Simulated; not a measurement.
# Mo: a trial structure relaxed, part 3 of 3

Aim: relax Mo from this start, omega type (P6/mmm, No. 191), and see where it ends.

DFT PBEsol, scalar-relativistic, plane waves, PAW. The steps go on from the part before.

### 4 The relaxation

Input file input.yaml:

```yaml
crystal:
  lattice:
    - [4.6187002826, 0.0, 0.0]
    - [-2.3093501413, 3.9999117772, 0.0]
    - [0.0, 0.0, 2.5237248797]
  atoms:
    - { symbol: Mo, position: [0.0, 0.0, 0.0] }
    - { symbol: Mo, position: [0.3333333333, 0.6666666667, 0.5] }
    - { symbol: Mo, position: [0.6666666667, 0.3333333333, 0.5] }
basis:
  ecutwfc: 420
kpoints:
  mp_grid: { grid: [12, 12, 18] }
hamiltonian:
  xc: pbesol
scf:
  occupations: { method: gaussian, width: 0.1 }
output:
  forces: true
  stress: true
  eigenvalues: true
relax:
  adjacent_minimum: "off"
  f_tol: 0.01
  max_steps: 80
  cell: { stress_tol: 0.05 }
```

Standard output:

```text
Warning: RAYON_NUM_THREADS=1 ignored (pool sized by the plan → 1); use --threads N
Engine: dft, aarch64-unknown-linux-gnu
Pseudopotentials: kind: paw
Pseudopotential: Mo, paw, valence charge 14, recommended cutoff 420 eV (normal), Mo.paw
Functional definition: PBEsol
  exchange = pbesol_x
  correlation = pbesol_c
Crystal: 3 atoms, lattice volume = 46.624 Å³
Basis set: ecut = 420 eV, 915 PW (Γ), exchange–correlation on 64×64×36 points (8 copies of the dense FFT grid, shifted against one another)
Bands: 26, of which v1, the nominal top of the filled ones, is band 21 counted from 1 (20 counted from 0)
Symmetry: 24 space group operations
Space group: P6/mmm (ITA 191), of the structure as read, at distance tolerance 3.6e-5 Å
k-points: 190 of 2592
Non-local potential: Mo, projectors of the file, l = 0: 3, l = 1: 2, l = 2: 2, l = 3: 1
PAW form: soft (Blöchl's): semilocal exchange-correlation on the pseudo side does not see the compensation charge
PAW frozen core: Mo, regenerated for the run's functional, and the local potential with it (the file was generated under x = pbe(κ = 0.804, μ = 0.2195149727645171), c = pbe(β = 0.06672455060314922))
PAW one-centre angular grid: Mo, 590 points (default); XC on 64 Gauss nodes
Initial density: superposition of atomic densities (neutral atoms: chi_scale 0, normalization atom), corrected by the library's trained network
Initial wavefunctions: pseudopotential atomic-orbital guess
Functional: x = pbesol(κ = 0.804, μ = 0.12345679012345678), c = pbesol(β = 0.046)
SCF iter   1: F=—  HF=-14691.193457 eV  |F-HF|=—  |Δ(HF+E_count)|=         —  Δρ=1.23e-2  dr2=1.58e-1  ethr=1.77e-3  ⟨swp⟩=5.0  Hψ=19990  notcnv=0
preconditioner: auto → none  [metal: Δε(μ)=0.003 eV  Ē_g=4.367 eV  σ=0.100 eV  W_gap=0.02  n_scr=8 (ndim 8)  ℏωp=23.1 eV  f_vac=0.000  D(μ)=4.25/eV (n_scr^D=56)  sad-step TF]
SCF iter   2: F=—  HF=-14691.188678 eV  |F-HF|=—  |Δ(HF+E_count)|=   4.78e-3  Δρ=9.25e-3  dr2=1.02e-1  ethr=3.76e-4  ⟨swp⟩=1.0  Hψ=6460  notcnv=0
SCF iter   3: F=—  HF=-14691.179423 eV  |F-HF|=—  |Δ(HF+E_count)|=   9.26e-3  Δρ=1.65e-3  dr2=1.13e-3  ethr=2.43e-4  ⟨swp⟩=1.7  Hψ=5285  notcnv=0
SCF iter   4: F=—  HF=-14691.179016 eV  |F-HF|=—  |Δ(HF+E_count)|=   4.06e-4  Δρ=5.35e-4  dr2=6.86e-5  ethr=2.68e-6  ⟨swp⟩=2.0  Hψ=8392  notcnv=0
SCF iter   5: F=—  HF=-14691.179013 eV  |F-HF|=—  |Δ(HF+E_count)|=   3.60e-6  Δρ=1.72e-4  dr2=8.16e-6  ethr=1.63e-7  ⟨swp⟩=2.3  Hψ=8278  notcnv=0
SCF iter   6: F=—  HF=-14691.179012 eV  |F-HF|=—  |Δ(HF+E_count)|=   1.15e-6  Δρ=2.84e-5  dr2=2.15e-7  ethr=1.94e-8  ⟨swp⟩=2.5  Hψ=8022  notcnv=0
SCF iter   7: F=-14691.179011 eV  HF=-14691.179011 eV  |F-HF|=2.43e-9  |Δ(HF+E_count)|=   3.46e-8  Δρ=3.12e-6  dr2=3.25e-9  ethr=2.38e-10  ⟨swp⟩=5.4  Hψ=17163  notcnv=0
the search or the solves at the SCF's close seem to have found levels that the self-consistency loop had missed (the run counts 1). By its estimate they hold under 1e-12 electrons; where the run keeps them, the occupations were computed again with them
SCF 1 converged in 7 iterations: F = -14691.179011 eV  dr2 = 3.25e-9
relax step   1: F+E_penalty+E_count = -14691.17901147 eV  Δ(F+E_penalty+E_count) = +0.000e0 eV  max|allowed force component| = 2.591e-16 eV/Å  Δτ_max = 0.0000 Å  P = +1.278 GPa  Ω = 46.624 Å³  (7 SCF iters, dr2 threshold 1.00e-7 eV, accepted)
Crystal: 3 atoms, lattice volume = 47.214 Å³
Initial density: handed on by an earlier stage of this run
Initial wavefunctions: those handed on with the density
iter 1 solved again at ethr=3.74e-7 eV; its pass at ethr=3.10e-3 eV (dr2=1.57e-4 eV) is discarded
SCF iter   1: F=—  HF=-14691.177800 eV  |F-HF|=—  |Δ(HF+E_count)|=         —  Δρ=6.84e-4  dr2=1.27e-4  ethr=3.74e-7  ⟨swp⟩=3.0  Hψ=29311  notcnv=0
preconditioner: auto → none  [metal: Δε(μ)=0.001 eV  Ē_g=4.294 eV  σ=0.100 eV  W_gap=0.01  n_scr=8 (ndim 8)  ℏωp=22.9 eV  f_vac=0.000  D(μ)=4.37/eV (n_scr^D=56)]
SCF iter   2: F=—  HF=-14691.177832 eV  |F-HF|=—  |Δ(HF+E_count)|=   3.21e-5  Δρ=3.19e-4  dr2=2.04e-5  ethr=3.02e-7  ⟨swp⟩=1.1  Hψ=4950  notcnv=0
SCF iter   3: F=—  HF=-14691.177843 eV  |F-HF|=—  |Δ(HF+E_count)|=   1.09e-5  Δρ=4.32e-5  dr2=8.10e-7  ethr=4.86e-8  ⟨swp⟩=1.0  Hψ=4959  notcnv=0
iter 4 did not close the SCF: its close was put off for the readings that it lacked (scf_convergence_deferred on its scf_iter line)
SCF iter   4: F=-14691.177843 eV  HF=-14691.177843 eV  |F-HF|=2.52e-9  |Δ(HF+E_count)|=   6.57e-9  Δρ=8.20e-6  dr2=1.06e-8  ethr=1.93e-9  ⟨swp⟩=2.6  Hψ=8562  notcnv=0
iter 5 did not close the SCF: its close was put off for the readings that it lacked (scf_convergence_deferred on its scf_iter line)
SCF iter   5: F=-14691.177843 eV  HF=-14691.177843 eV  |F-HF|=7.46e-11  |Δ(HF+E_count)|=  5.75e-10  Δρ=2.31e-6  dr2=7.52e-10  ethr=2.51e-11  ⟨swp⟩=2.0  Hψ=8824  notcnv=0
SCF iter   6: F=-14691.177843 eV  HF=-14691.177843 eV  |F-HF|=7.28e-12  |Δ(HF+E_count)|=  8.00e-11  Δρ=2.70e-7  dr2=1.44e-11  ethr=1.79e-12  ⟨swp⟩=1.0  Hψ=12937  notcnv=0
SCF 2 converged in 6 iterations: F = -14691.177843 eV  dr2 = 1.44e-11
relax step   2: F+E_penalty+E_count = -14691.17784267 eV  Δ(F+E_penalty+E_count) = +1.169e-3 eV  max|allowed force component| = 1.480e-16 eV/Å  Δτ_max = 0.0000 Å  P = -1.965 GPa  Ω = 47.214 Å³  energy of the carried Pulay correction = -1.029e-4 eV  (6 SCF iters, dr2 threshold 3.00e-7 eV, rejected (line search))
Crystal: 3 atoms, lattice volume = 46.823 Å³
iter 1 solved again at ethr=1.43e-7 eV; its pass at ethr=3.10e-3 eV (dr2=6.01e-5 eV) is discarded
SCF iter   1: F=—  HF=-14691.180152 eV  |F-HF|=—  |Δ(HF+E_count)|=         —  Δρ=4.38e-4  dr2=4.72e-5  ethr=1.43e-7  ⟨swp⟩=3.1  Hψ=29007  notcnv=0
preconditioner: auto → none  [metal: Δε(μ)=0.003 eV  Ē_g=4.335 eV  σ=0.100 eV  W_gap=0.02  n_scr=8 (ndim 8)  ℏωp=23.0 eV  f_vac=0.000  D(μ)=4.30/eV (n_scr^D=56)]
SCF iter   2: F=—  HF=-14691.180169 eV  |F-HF|=—  |Δ(HF+E_count)|=   1.69e-5  Δρ=2.09e-4  dr2=8.29e-6  ethr=1.12e-7  ⟨swp⟩=1.0  Hψ=4940  notcnv=0
SCF iter   3: F=—  HF=-14691.180172 eV  |F-HF|=—  |Δ(HF+E_count)|=   3.29e-6  Δρ=3.05e-5  dr2=4.38e-7  ethr=1.97e-8  ⟨swp⟩=1.0  Hψ=4943  notcnv=0
SCF iter   4: F=—  HF=-14691.180173 eV  |F-HF|=—  |Δ(HF+E_count)|=   9.11e-7  Δρ=5.50e-6  dr2=3.55e-9  ethr=1.04e-9  ⟨swp⟩=2.7  Hψ=8583  notcnv=0
SCF iter   5: F=—  HF=-14691.180173 eV  |F-HF|=—  |Δ(HF+E_count)|=   1.11e-9  Δρ=1.13e-6  dr2=3.24e-10  ethr=8.44e-12  ⟨swp⟩=2.0  Hψ=8956  notcnv=0
SCF iter   6: F=-14691.180173 eV  HF=-14691.180173 eV  |F-HF|=3.64e-12  |Δ(HF+E_count)|=  5.28e-11  Δρ=1.60e-7  dr2=5.82e-12  ethr=1.00e-12  ⟨swp⟩=5.5  Hψ=21494  notcnv=0
SCF 3 converged in 6 iterations: F = -14691.180173 eV  dr2 = 5.82e-12
relax step   3: F+E_penalty+E_count = -14691.18017312 eV  Δ(F+E_penalty+E_count) = -1.162e-3 eV  max|allowed force component| = 4.071e-16 eV/Å  Δτ_max = 0.0000 Å  P = +0.130 GPa  Ω = 46.823 Å³  energy of the carried Pulay correction = -3.637e-5 eV  (6 SCF iters, accepted)
Crystal: 3 atoms, lattice volume = 46.849 Å³
iter 1 solved again at ethr=5.04e-9 eV; its pass at ethr=3.10e-3 eV (dr2=2.12e-6 eV) is discarded
SCF iter   1: F=—  HF=-14691.180241 eV  |F-HF|=—  |Δ(HF+E_count)|=         —  Δρ=1.04e-4  dr2=4.50e-6  ethr=5.04e-9  ⟨swp⟩=3.0  Hψ=28492  notcnv=0
preconditioner: auto → none  [metal: Δε(μ)=0.000 eV  Ē_g=4.330 eV  σ=0.100 eV  W_gap=0.00  n_scr=8 (ndim 8)  ℏωp=23.0 eV  f_vac=0.000  D(μ)=4.31/eV (n_scr^D=56)]
iter 2 did not close the SCF: its close was put off for the readings that it lacked (scf_convergence_deferred on its scf_iter line)
SCF iter   2: F=-14691.180246 eV  HF=-14691.180246 eV  |F-HF|=3.84e-8  |Δ(HF+E_count)|=   4.88e-6  Δρ=3.34e-5  dr2=2.61e-7  ethr=5.04e-9  ⟨swp⟩=2.4  Hψ=8397  notcnv=0
iter 3 did not close the SCF: its close was put off for the readings that it lacked (scf_convergence_deferred on its scf_iter line)
SCF iter   3: F=-14691.180246 eV  HF=-14691.180246 eV  |F-HF|=7.20e-9  |Δ(HF+E_count)|=   3.27e-8  Δρ=9.45e-6  dr2=1.19e-8  ethr=6.22e-10  ⟨swp⟩=1.6  Hψ=5895  notcnv=0
iter 4 did not close the SCF: its close was put off for the readings that it lacked (scf_convergence_deferred on its scf_iter line)
SCF iter   4: F=-14691.180246 eV  HF=-14691.180246 eV  |F-HF|=2.89e-10  |Δ(HF+E_count)|=   8.80e-9  Δρ=1.18e-6  dr2=5.07e-10  ethr=2.83e-11  ⟨swp⟩=2.3  Hψ=8818  notcnv=0
iter 5 did not close the SCF: its close was put off for the readings that it lacked (scf_convergence_deferred on its scf_iter line)
SCF iter   5: F=-14691.180246 eV  HF=-14691.180246 eV  |F-HF|=0.00e0  |Δ(HF+E_count)|=  1.09e-11  Δρ=3.20e-7  dr2=1.17e-11  ethr=1.21e-12  ⟨swp⟩=2.2  Hψ=7285  notcnv=0
SCF iter   6: F=-14691.180246 eV  HF=-14691.180246 eV  |F-HF|=3.64e-12  |Δ(HF+E_count)|=  3.64e-12  Δρ=4.50e-8  dr2=5.82e-13  ethr=1.00e-12  ⟨swp⟩=1.0  Hψ=10651  notcnv=0
SCF 4 converged in 6 iterations: F = -14691.180246 eV  dr2 = 5.82e-13
relax step   4: F+E_penalty+E_count = -14691.18024567 eV  Δ(F+E_penalty+E_count) = -7.254e-5 eV  max|allowed force component| = 1.480e-16 eV/Å  Δτ_max = 0.0000 Å  P = -0.036 GPa  Ω = 46.849 Å³  energy of the carried Pulay correction = -4.210e-5 eV  (6 SCF iters, dr2 threshold 3.00e-7 eV, accepted)
Crystal: 3 atoms, lattice volume = 46.841 Å³
iter 1 solved again at ethr=5.52e-10 eV; its pass at ethr=3.10e-3 eV (dr2=2.32e-7 eV) is discarded
SCF iter   1: F=—  HF=-14691.180248 eV  |F-HF|=—  |Δ(HF+E_count)|=         —  Δρ=4.06e-5  dr2=6.65e-7  ethr=5.52e-10  ⟨swp⟩=3.0  Hψ=28473  notcnv=0
preconditioner: auto → none  [metal: Δε(μ)=0.000 eV  Ē_g=4.331 eV  σ=0.100 eV  W_gap=0.00  n_scr=8 (ndim 8)  ℏωp=23.0 eV  f_vac=0.000  D(μ)=4.30/eV (n_scr^D=56)]
SCF iter   2: F=—  HF=-14691.180254 eV  |F-HF|=—  |Δ(HF+E_count)|=   5.82e-6  Δρ=1.29e-5  dr2=3.45e-8  ethr=5.52e-10  ⟨swp⟩=2.1  Hψ=8306  notcnv=0
iter 3 did not close the SCF: its close was put off for the readings that it lacked (scf_convergence_deferred on its scf_iter line)
SCF iter   3: F=-14691.180254 eV  HF=-14691.180254 eV  |F-HF|=8.00e-10  |Δ(HF+E_count)|=  1.82e-10  Δρ=3.79e-6  dr2=2.02e-9  ethr=8.21e-11  ⟨swp⟩=2.1  Hψ=7570  notcnv=0
iter 4 did not close the SCF: its close was put off for the readings that it lacked (scf_convergence_deferred on its scf_iter line)
SCF iter   4: F=-14691.180254 eV  HF=-14691.180254 eV  |F-HF|=5.46e-11  |Δ(HF+E_count)|=  9.17e-10  Δρ=5.85e-7  dr2=1.00e-10  ethr=4.81e-12  ⟨swp⟩=2.2  Hψ=8509  notcnv=0
iter 5 did not close the SCF: its close was put off for the readings that it lacked (scf_convergence_deferred on its scf_iter line)
SCF iter   5: F=-14691.180254 eV  HF=-14691.180254 eV  |F-HF|=3.64e-12  |Δ(HF+E_count)|=  7.28e-12  Δρ=1.54e-7  dr2=2.68e-12  ethr=1.00e-12  ⟨swp⟩=1.0  Hψ=4947  notcnv=0
SCF iter   6: F=-14691.180254 eV  HF=-14691.180254 eV  |F-HF|=0.00e0  |Δ(HF+E_count)|=    0.00e0  Δρ=1.97e-8  dr2=1.29e-13  ethr=1.00e-12  ⟨swp⟩=1.0  Hψ=10640  notcnv=0
SCF 5 converged in 6 iterations: F = -14691.180254 eV  dr2 = 1.29e-13
relax step   5: F+E_penalty+E_count = -14691.18025355 eV  Δ(F+E_penalty+E_count) = -7.879e-6 eV  max|allowed force component| = 2.619e-16 eV/Å  Δτ_max = 0.0000 Å  P = -0.002 GPa  Ω = 46.841 Å³  energy of the carried Pulay correction = -4.124e-5 eV  (6 SCF iters, dr2 threshold 1.86e-8 eV, accepted)
Initial wavefunctions: pseudopotential atomic-orbital guess (no wavefunctions were taken with the density)
iter 1 solved again at ethr=1.42e-8 eV; its pass at ethr=3.10e-3 eV (dr2=5.98e-6 eV) is discarded
SCF iter   1: F=—  HF=-14691.180286 eV  |F-HF|=—  |Δ(HF+E_count)|=         —  Δρ=9.98e-6  dr2=6.60e-9  ethr=1.42e-8  ⟨swp⟩=3.3  Hψ=34014  notcnv=0
SCF iter   2: F=—  HF=-14691.180294 eV  |F-HF|=—  |Δ(HF+E_count)|=   8.04e-6  Δρ=4.65e-6  dr2=1.26e-9  ethr=1.57e-11  ⟨swp⟩=2.5  Hψ=9167  notcnv=0
SCF iter   3: F=—  HF=-14691.180294 eV  |F-HF|=—  |Δ(HF+E_count)|=  5.15e-10  Δρ=7.20e-7  dr2=8.55e-11  ethr=2.99e-12  ⟨swp⟩=2.1  Hψ=6564  notcnv=0
iter 4 did not close the SCF: its close was put off for the readings that it lacked (scf_convergence_deferred on its scf_iter line)
SCF iter   4: F=-14691.180294 eV  HF=-14691.180294 eV  |F-HF|=0.00e0  |Δ(HF+E_count)|=    0.00e0  Δρ=1.49e-7  dr2=2.15e-12  ethr=1.00e-12  ⟨swp⟩=1.6  Hψ=5969  notcnv=0
iter 5 did not close the SCF: its close was put off for the readings that it lacked (scf_convergence_deferred on its scf_iter line)
SCF iter   5: F=-14691.180294 eV  HF=-14691.180294 eV  |F-HF|=3.64e-12  |Δ(HF+E_count)|=  3.64e-12  Δρ=1.92e-8  dr2=1.02e-13  ethr=1.00e-12  ⟨swp⟩=1.0  Hψ=4940  notcnv=0
iter 6 did not close the SCF: its close was put off for the readings that it lacked (scf_convergence_deferred on its scf_iter line)
SCF iter   6: F=-14691.180294 eV  HF=-14691.180294 eV  |F-HF|=0.00e0  |Δ(HF+E_count)|=    0.00e0  Δρ=5.30e-9  dr2=7.90e-15  ethr=1.00e-12  ⟨swp⟩=1.0  Hψ=4940  notcnv=0
iter 7 did not close the SCF: its close was put off for the readings that it lacked (scf_convergence_deferred on its scf_iter line)
SCF iter   7: F=-14691.180294 eV  HF=-14691.180294 eV  |F-HF|=0.00e0  |Δ(HF+E_count)|=  1.82e-12  Δρ=1.58e-9  dr2=6.95e-16  ethr=1.00e-12  ⟨swp⟩=1.0  Hψ=4940  notcnv=0
SCF iter   8: F=-14691.180294 eV  HF=-14691.180294 eV  |F-HF|=1.82e-12  |Δ(HF+E_count)|=  1.82e-12  Δρ=2.77e-10  dr2=1.78e-17  ethr=1.00e-12  ⟨swp⟩=1.5  Hψ=11010  notcnv=0
SCF 6 converged in 8 iterations: F = -14691.180294 eV  dr2 = 1.78e-17
relax step   6: F+E_penalty+E_count = -14691.18029389 eV  Δ(F+E_penalty+E_count) = -4.034e-5 eV  max|allowed force component| = 2.619e-16 eV/Å  Δτ_max = 0.0000 Å  P = -0.002 GPa  Ω = 46.841 Å³  stress off target by 2.39e-3 GPa  SCF on the basis re-selected at this cell (its energy is not comparable with the rows above)  (8 SCF iters)
basis re-selected at this cell: Δ(F+E_penalty+E_count) = -4.034e-5 eV, ΔP = -0.001 GPa vs the last step (what re-selecting the basis moved, of the pressure what is left beyond the Pulay correction that the steps carried, after the strain that the cell walked since its last selection, with what the two solves' SCF thresholds leave and, on support functions, any second-order correction that the steps lacked; it is no measure of the basis error at this ecutwfc). This SCF's stress stands 2.39e-3 GPa from its target on what of the cell is left free (relax.cell.stress_tol is 5.00e-2 GPa) and its largest allowed force component is 2.62e-16 eV/Å (relax.f_tol is 1.00e-2 eV/Å): within both
SCF converged after 8 iterations
Free energy (F): -14691.180294 eV
Harris-Foulkes:  -14691.180294 eV  (|F-HF|=1.82e-12)
Internal energy: -14691.158772 eV  (E = F + TS)
E sigma→0 (E₀):  -14691.169533 eV
Entropy (-TS):   -0.021522 eV (-7.174 meV/atom)
Fermi energy:    20.799754 eV
--- Per-component energies (eV) ---
  E_band       = -164.896672
  E_kinetic    = 1326.304290
  E_local      = -2386.293323  (includes V_loc(G=0)·N_el)
  E_nonlocal   = 436.379855
  E_hartree    = 790.704659
  E_xc         = -547.545031
  E_vxc        = -685.884846  (∫ρ·V_xc dr)
  E_paw        = -9432.410385  (= ΣΔE_a)
  E_vpaw       = -436.812087  (= ΣTr[D̂ρ^β])
  E_aug_tail   = 0.000121  (compensation charges beyond the density's cutoff)
  E_ewald      = -4878.926857
  E_core_change = 0.627898  (= ΣΔE_core)
  E_smearing   = -0.021522  (= −TS)
  E_closure    = 0.000000  (closes the sum)
  Σ components = -14691.180294   (vs F -14691.180294, Δ=0.00e0)
--- Forces (eV/Å), atoms counted from 1 ---
  atom   1  Mo     0.00000000     0.00000000     0.00000000
  atom   2  Mo     0.00000000     0.00000000    -0.00000000
  atom   3  Mo     0.00000000    -0.00000000     0.00000000
  max |Σ_I F_I| component: 1.30e-16 eV/Å
--- Stress (GPa, compression-positive) ---
       -0.002394       0.000000       0.000000
        0.000000      -0.002394       0.000000
        0.000000       0.000000      -0.001689
  P = ⅓ Tr σ = -0.0022 GPa (-0.022 kbar)
--- Band table (eV; the first three rows and the last of 190) ---
  k-point 0: bands = ["-40.1619", "-39.9457", "-39.7799", "-14.3981", "-14.3981", "-14.3409", "-14.3409", "-13.4341", "-13.4341", "-13.3807", "-13.1457", "-13.0560", "13.7603", "16.0084", "17.9033", "18.3187", "18.5774", "18.5774", "18.6437", "18.6437", "20.2389", "20.2389", "22.6075", "22.6075", "22.6909", "22.6909"]
  k-point 1: bands = ["-40.1532", "-39.9392", "-39.7725", "-14.3906", "-14.3906", "-14.3305", "-14.3305", "-13.4376", "-13.4322", "-13.4322", "-13.2065", "-13.1120", "13.8649", "16.1665", "18.0970", "18.4702", "18.5039", "18.5039", "18.5936", "18.5936", "20.2487", "20.2487", "22.4905", "22.4905", "22.6474", "22.6474"]
  k-point 2: bands = ["-40.1278", "-39.9207", "-39.7512", "-14.3692", "-14.3692", "-14.3004", "-14.3004", "-13.5995", "-13.4270", "-13.4270", "-13.3796", "-13.2715", "14.1630", "16.6204", "18.2783", "18.2783", "18.4413", "18.4413", "18.6663", "18.9274", "20.2829", "20.2829", "22.1704", "22.1704", "22.5649", "22.5649"]
  k-point 189: bands = ["-39.8480", "-39.6366", "-39.6366", "-15.1674", "-14.9385", "-14.9385", "-14.1467", "-13.9056", "-13.9056", "-13.7815", "-13.7815", "-13.3040", "15.4001", "17.0275", "17.0275", "17.5962", "17.5962", "18.4246", "19.8738", "19.8738", "20.5927", "20.5927", "20.6811", "24.2482", "24.6617", "24.9879"]
--- Relaxed structure (5 steps of the walk, 4 accepted, 1 SCFs on fresh bases) ---
  F+E_penalty+E_count = -14691.18029389 eV   max|allowed force component| = 2.619e-16 eV/Å   (the final SCF, on the basis selected at the relaxed cell)
  cell:  # Å, volume = 46.8410 Å³
    - [4.620985340803079, 2.3067098790112388e-33, -3.2953249683013923e-34]
    - [-2.3104926704015396, 4.0018906956509595, -4.773417583513002e-34]
    - [-9.003135676344293e-35, -4.50149915074614e-34, 2.532949559182146]
  atoms:
    - { symbol: Mo, position: [-4.4015110919122895e-35, 5.2440742942705545e-84, 1.722341814409926e-36] }
    - { symbol: Mo, position: [0.3333333333333333, 0.6666666666666666, 0.5000000000000001] }
    - { symbol: Mo, position: [0.6666666666666666, 0.3333333333333333, 0.5000000000000001] }
```

Run time: 2.3 min. Hardware: 1 thread of an Arm CPU, shared host; peak memory 0.51 GiB.

The steps of the relaxation:

| step | E - E(step 1) (eV/cell) | largest force component (eV/Å) | pressure (GPa) | volume (Å³) |
| --- | --- | --- | --- | --- |
| 1 | 0.0000 | 0.0000 | 1.28 | 46.62 |
| 2 | 0.0012 | 0.0000 | -1.97 | 47.21 |
| 3 | -0.0012 | 0.0000 | 0.13 | 46.82 |
| 4 | -0.0012 | 0.0000 | -0.04 | 46.85 |
| 5 | -0.0012 | 0.0000 | 0.00 | 46.84 |
| 6 | -0.0013 | 0.0000 | 0.00 | 46.84 |

Step 1 is the start. Step 6 repeats the geometry before it on a plane-wave basis chosen anew for that cell, so its energy need not be comparable with the rows above. The walk judges its steps with a correction for the finite basis (Pulay term) that this column leaves out, so accepted steps can climb here and lower ones be refused.

|  | before | after | change |
| --- | --- | --- | --- |
| a (Å) | 4.619 | 4.621 | 0.0 % |
| b (Å) | 4.619 | 4.621 | 0.0 % |
| c (Å) | 2.524 | 2.533 | +0.4 % |
| volume (Å³/atom) | 15.54 | 15.61 | +0.5 % |
| shortest distance (Å) | 2.524 | 2.533 | +0.4 % |
| space group (0.01 Å) | P6/mmm | P6/mmm | same |

Forces and stress were held to the start's 24 operations: a distortion of lower symmetry was not tested.

### 5 Results

This closing draws on all 3 parts. Changes of volume or cell count from the first structure of part 1.

| quantity | value |
| --- | --- |
| cell | a = 4.621 Å, b = 4.621 Å, c = 2.533 Å, α = 90.00°, β = 90.00°, γ = 120.00° |
| space group | P6/mmm (No. 191) |
| volume | 15.61 Å³/atom |
| gap on the mesh | none (metal) |

What this shows: The space group stayed P6/mmm, and from the first guess the volume went from 18.46 to 15.61 Å³/atom.
